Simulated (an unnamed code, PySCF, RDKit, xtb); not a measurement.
# Solving InBH4, step by step, part 2 of 2

Given the formula InBH4 and nothing else, which arrangement of the atoms is the most stable in the gas at 298.15 K, and what are its properties?

xtb, the unnamed code and PySCF; isolated molecules. Earlier steps stand in the parts before.

## (13) Frequencies after a tight-binding relaxation (GFN2-xTB)

start.xyz reads:

```xyz
6
c637
B      0.477478    -0.464310     0.619676
In    -1.040402    -1.906607    -0.509304
H      0.574202    -1.637797     1.031384
H     -0.704255    -0.103029     0.789635
H      0.692698    -0.478556    -0.608905
H      1.243398     0.263399     1.189295
```

Command:

```sh
xtb start.xyz --gfn 2 --ohess tight
```

The program printed, shortened:

```text
* xtb version 6.7.1
[...]
          :  # basis functions                  18          :
[...]
          :  # electrons                        10          :
[...]
          :  Hamiltonian                  GFN2-xTB          :
[...]
          :  net charge                          0          :
          :  unpaired electrons                  0          :
[...]
   *** convergence criteria satisfied after 12 iterations ***
[...]
   *** GEOMETRY OPTIMIZATION CONVERGED AFTER 5 ITERATIONS ***
[...]
   *** convergence criteria satisfied after 3 iterations ***
[...]
         ::                     SUMMARY                     ::
         :::::::::::::::::::::::::::::::::::::::::::::::::::::
         :: total energy              -4.511569065737 Eh    ::
         :: gradient norm              0.000200793698 Eh/a0 ::
         :: HOMO-LUMO gap              4.418520019047 eV    ::
         ::.................................................::
         :: SCC energy                -4.542115704225 Eh    ::
         :: -> isotropic ES            0.042784216651 Eh    ::
         :: -> anisotropic ES          0.012555004280 Eh    ::
         :: -> anisotropic XC          0.002560637297 Eh    ::
         :: -> dispersion             -0.003375482242 Eh    ::
         :: repulsion energy           0.030546638488 Eh    ::
         :: add. restraining           0.000000000000 Eh    ::
         :: total charge               0.000000000000 e     ::
         :::::::::::::::::::::::::::::::::::::::::::::::::::::
[...]
         5        2.0000           -0.3568590              -9.7106 (HOMO)
         6                         -0.1944814              -5.2921 (LUMO)
[...]
     #   Z          covCN         q      C6AA      α(0)
     1   5 B        4.337     0.159    20.008     7.207
     2  49 In       0.991     0.436   507.404    58.977
     3   1 H        0.991    -0.158     8.102     4.447
     4   1 H        0.991    -0.158     8.102     4.447
     5   1 H        0.991    -0.158     8.102     4.447
     6   1 H        0.936    -0.120     6.330     3.934
[...]
          | TOTAL ENERGY               -4.511569065737 Eh   |
          | TOTAL ENTHALPY             -4.471835918146 Eh   |
          | TOTAL FREE ENERGY          -4.502280546322 Eh   |
          | GRADIENT NORM               0.000200786060 Eh/α |
[...]
```

## (14) Electronic excitations (TD-PBE0/def2-SVPD)

An in-house driver calls PySCF's response routines at TD-PBE0/def2-SVPD; it has no typed input.

The program printed:

```text
coarse grid: 23160 points
cycle   1  E = -216.6103477705  dE = -2.059e+01  |g| = 1.731e+00  |ddm| = 1.595e+01
cycle   2  E = -216.6964457564  dE = -8.610e-02  |g| = 1.794e+00  |ddm| = 1.294e+01
cycle   3  E = -217.3258404489  dE = -6.294e-01  |g| = 6.804e-02  |ddm| = 3.248e+00
cycle   4  E = -217.3269039882  dE = -1.064e-03  |g| = 2.802e-02  |ddm| = 2.631e-01
cycle   5  E = -217.3271689300  dE = -2.649e-04  |g| = 7.084e-03  |ddm| = 8.212e-02
cycle   6  E = -217.3271891466  dE = -2.022e-05  |g| = 1.833e-03  |ddm| = 1.673e-02
cycle   7  E = -217.3271906563  dE = -1.510e-06  |g| = 2.108e-04  |ddm| = 4.021e-03
final grid: 46744 points
cycle   8  E = -217.3271884174  dE = -2.370e-08  |g| = 1.339e-04  |ddm| = 1.702e-03
cycle   9  E = -217.3271884201  dE = -2.706e-09  |g| = 1.018e-04  |ddm| = 6.206e-04
cycle  10  E = -217.3271884240  dE = -3.953e-09  |g| = 1.938e-05  |ddm| = 2.362e-04
cycle  11  E = -217.3271884242  dE = -1.447e-10  |g| = 1.341e-06  |ddm| = 4.379e-05
converged SCF energy = -217.3271884242

Static polarisability (au): isotropic 61.638, principal 52.655 52.656 79.602

Singlet excitations
state   eV       nm        f      main configurations
  1   5.0636    244.9   0.13142   H->L 0.97
  2   5.0636    244.9   0.13142   H->L+1 0.97
  3   6.3021    196.7   0.00000   H-1->L 0.45, H-2->L+1 0.45
  4   6.3660    194.8   0.00002   H-2->L+1 0.32, H-1->L 0.32, H-2->L 0.18
  5   6.3660    194.8   0.00002   H-1->L+1 0.32, H-2->L 0.32, H-2->L+1 0.18
  6   6.4160    193.2   0.27393   H->L+2 0.85
  7   6.8211    181.8   0.02142   H->L+3 0.58, H-2->L 0.17, H-1->L+1 0.17
  8   7.3059    169.7   0.64600   H->L+3 0.36, H-2->L 0.18, H-1->L+1 0.18

Triplet excitations (Tamm-Dancoff, eV): 3.7470 3.7470 5.5631
```

The roots found:

```csv
excited state,energy (eV),strength
1,5.064,0.1314
2,5.064,0.1314
3,6.302,0.0000
4,6.366,0.0000
5,6.366,0.0000
6,6.416,0.2739
7,6.821,0.0214
8,7.306,0.6460
```

## (15) The cation at the same geometry (PBE0/def2-TZVPD)

input.yaml reads:

```yaml
crystal:
  periodic: [false, false, false]
  atoms:
    - symbol: B
      position_ang: [0.477478, -0.464310, 0.619676]
    - symbol: In
      position_ang: [-1.040402, -1.906607, -0.509304]
    - symbol: H
      position_ang: [0.574202, -1.637797, 1.031384]
    - symbol: H
      position_ang: [-0.704255, -0.103029, 0.789635]
    - symbol: H
      position_ang: [0.692698, -0.478556, -0.608905]
    - symbol: H
      position_ang: [1.243398, 0.263399, 1.189295]
basis:
  gaussian:
    orbitals: def2-TZVPD
total_charge: 1
magnetization:
  spin_polarized: true
  initial_magnetization: 1
hamiltonian:
  xc: pbe0
```

Command:

```sh
dft run input.yaml --threads 2 --pin off --max-ram 4350MiB --events-out events.jsonl --progress --plain --runs-dir runs
```

The program printed:

```text
Warning: RAYON_NUM_THREADS=2 ignored (pool sized by the plan → 2); use --threads N
[... 2 set-up lines as earlier in the session ...]
  parameter a = 0.25
  parameter kappa = 0.804
  parameter beta = 0.06672455060314922
  exchange = (1 - a)*pbe_x(kappa = kappa, mu = beta*pi^2/3) + a*exact_x
  correlation = pbe_c(beta = beta)
882 factors; their error is unknown
mean field evaluation 1: about -5892.7664 eV, gradient 4.4e1 eV
mean field evaluation 2: about -5824.6987 eV, gradient 9.9e1 eV
mean field evaluation 4: about -5904.9755 eV, gradient 5.7e0 eV
mean field evaluation 8: about -5905.1875 eV, gradient 1.4e-1 eV
mean field evaluation 16: about -5905.2313 eV, gradient 1.6e-4 eV
mean field -5905.23127305 eV, -217.0132465752 hartree, gradient 1.9e-5 eV, S^2 0.758547; 0 other end points of the search recorded, 0 dependent functions left out
reference -5905.23130162 eV, -217.0132476252 hartree; 15, 14 occupied and 114, 115 virtual orbitals, 882 factors
Total energy: -5905.23130162 eV, -217.0132476252 hartree
```

It took 4.8 s on 2 threads of Intel Xeon at 2.50GHz (Skylake/Cascade Lake), shared host.

Difference from the parent: 9.50 eV.

## (16) The anion at the same geometry (PBE0/def2-TZVPD)

input.yaml reads:

```yaml
crystal:
  periodic: [false, false, false]
  atoms:
    - {symbol: B, position_ang: [0.477478, -0.464310, 0.619676]}
    - {symbol: In, position_ang: [-1.040402, -1.906607, -0.509304]}
    - {symbol: H, position_ang: [0.574202, -1.637797, 1.031384]}
    - {symbol: H, position_ang: [-0.704255, -0.103029, 0.789635]}
    - {symbol: H, position_ang: [0.692698, -0.478556, -0.608905]}
    - {symbol: H, position_ang: [1.243398, 0.263399, 1.189295]}
basis:
  gaussian:
    orbitals: def2-TZVPD
magnetization:
  spin_polarized: true
  initial_magnetization: 1
hamiltonian:
  xc: pbe0
scf:
  lower_state_search: off
total_charge: -1
```

Command:

```sh
dft run input.yaml --threads 2 --pin off --max-ram 4350MiB --events-out events.jsonl --progress --plain --runs-dir runs
```

The program printed, shortened:

```text
Warning: RAYON_NUM_THREADS=2 ignored (pool sized by the plan → 2); use --threads N
[... 2 set-up lines as earlier in the session ...]
[...]
882 factors; their error is unknown
[...]
mean field -5914.78215035 eV, -217.3642348421 hartree, gradient 6.2e-6 eV, S^2 0.753812; 0 other end points of the search recorded, 0 dependent functions left out
reference -5914.78218749 eV, -217.3642362070 hartree; 16, 15 occupied and 113, 114 virtual orbitals, 882 factors
Total energy: -5914.78218749 eV, -217.3642362070 hartree
Checks for a lower state left out: stability, starts, cluster_reference, orbital_swaps, neighbouring_geometries, increment
```

Wall time 12 s (2 threads of Intel Xeon at 2.50GHz (Skylake/Cascade Lake), shared host).

Parent less the species with the added electron: 0.05 eV.

## (17) The triplet at the same geometry (PBE0/def2-TZVPD)

input.yaml reads:

```yaml
crystal:
  periodic: [false, false, false]
  atoms:
    - symbol: B
      position_ang: [0.477478, -0.464310, 0.619676]
    - symbol: In
      position_ang: [-1.040402, -1.906607, -0.509304]
    - symbol: H
      position_ang: [0.574202, -1.637797, 1.031384]
    - symbol: H
      position_ang: [-0.704255, -0.103029, 0.789635]
    - symbol: H
      position_ang: [0.692698, -0.478556, -0.608905]
    - symbol: H
      position_ang: [1.243398, 0.263399, 1.189295]
basis:
  gaussian:
    orbitals: def2-TZVPD
magnetization:
  spin_polarized: true
  initial_magnetization: 2
hamiltonian:
  xc: {name: PBE0}
```

Command:

```sh
dft run input.yaml --threads 2 --pin off --max-ram 4350MiB --events-out events.jsonl --progress --plain --runs-dir runs
```

The program printed, shortened:

```text
Warning: RAYON_NUM_THREADS=2 ignored (pool sized by the plan → 2); use --threads N
[... 2 set-up lines as earlier in the session ...]
[...]
882 factors; their error is unknown
[...]
mean field -5910.96046342 eV, -217.2237904378 hartree, gradient 5.9e-6 eV, S^2 2.004009; 7 other end points of the search recorded, 0 dependent functions left out
reference -5910.96050353 eV, -217.2237919116 hartree; 16, 14 occupied and 113, 115 virtual orbitals, 882 factors
Total energy: -5910.96050353 eV, -217.2237919116 hartree
```

Wall time 93 s (2 threads of Intel Xeon at 2.50GHz (Skylake/Cascade Lake), shared host); peak memory 0.4 GiB.

It lies 3.77 eV above the singlet.

## (18) Stability of the closed-shell solution (PBE0/def2-SVP)

input.py reads:

```python
from pyscf import gto, dft

mol = gto.Mole()
mol.atom = [
    ('B', (0.477478, -0.464310, 0.619676)),
    ('In', (-1.040402, -1.906607, -0.509304)),
    ('H', (0.574202, -1.637797, 1.031384)),
    ('H', (-0.704255, -0.103029, 0.789635)),
    ('H', (0.692698, -0.478556, -0.608905)),
    ('H', (1.243398, 0.263399, 1.189295)),
]
mol.spin = 0
mol.basis = 'def2-svp'
mol.verbose = 3
mol.ecp = {'In': 'def2-svp'}
mol.charge = 0
mol.max_memory = 3100
mol.build()

mf = dft.RKS(mol)
mf.xc = 'pbe0'
mf = mf.density_fit(auxbasis='def2-universal-jkfit')
mf.max_cycle = 100
mf.grids.level = 3
mf.kernel()
if not mf.converged:
    mf = mf.newton().run(mf.mo_coeff, mf.mo_occ)

e_final = mf.e_tot
print('E = %.10f Eh' % e_final)
mo_i, mo_e, stable_i, stable_e = mf.stability(internal=True, external=True, return_status=True)
print('stable: internal', stable_i, 'external', stable_e)
```

Command:

```sh
OMP_NUM_THREADS=2 python input.py
```

The program printed:

```text
converged SCF energy = -217.325600067741
E = -217.3256000677 Eh
<class 'pyscf.df.df_jk.DFRKS'> wavefunction is stable in the internal stability analysis
<class 'pyscf.df.df_jk.DFRKS'> wavefunction is stable in the real -> complex stability analysis
<class 'pyscf.df.df_jk.DFRKS'> wavefunction is stable in the RHF/RKS -> UHF/UKS stability analysis
stable: internal True external True
```

## (19) Results

This closing draws on all 2 parts.

| quantity | value |
| --- | --- |
| lowest structure found | [BH4][In] ‡, singlet, C3v |
| next finalist | [BH3][InH] ‡, singlet, 25.1 kcal/mol higher in G |
| share at equilibrium, among the finalists | 100.0 % |
| funnel | 13 starts, 5 minima at GFN2-xTB, 6 screening runs, 3 relaxed, 2 ranked |
| harmonic wavenumbers, lowest and highest (PBE0-D4/def2-TZVP) | 408 and 2583 cm⁻¹ |
| rotational constants, same geometry | 4.131, 0.2167 cm⁻¹ |
| dipole moment (PBE0/def2-TZVPD) | 3.11 D |
| HOMO energy (PBE0/def2-TZVPD) | -7.38 eV |
| LUMO energy (PBE0/def2-TZVPD) | -1.53 eV |
| HOMO–LUMO gap (PBE0/def2-TZVPD) | 5.86 eV |
| lowest excitation (TD-PBE0/def2-SVPD) | 5.06 eV (f = 0.131) |
| lowest triplet excitation, same level, Tamm-Dancoff | 3.75 eV |
| vertical ionisation energy | 9.50 eV |
| vertical electron affinity | 0.05 eV |
| vertical triplet less singlet | +3.77 eV |

The search ends on `[BH4][In]` ‡. It came from a random start; the drawn patterns missed it. Among the finalists first place is clear (25.1 kcal/mol); structures outside the list aren't covered. GFN2-xTB, HF/STO-3G, r2SCAN-D4/def2-SVP, PBE0-D4/def2-TZVP, HF/def2-TZVPP and MP2/def2-TZVPP already put its bonding pattern lowest among the structures in one piece. Spin-orbit coupling, which matters for elements this heavy, is left out. Lowest found is not proven lowest: the search is finite, and each finalist counts with one conformer. Patterns outside the rules of the enumeration were met only by chance. The lowest isomer need not be the one that is made and kept in a bottle, which depends on barriers.

‡ marks the bonded skeleton alone, with all bonds drawn single: no Lewis structure was assigned that passes a check against the bond lengths.
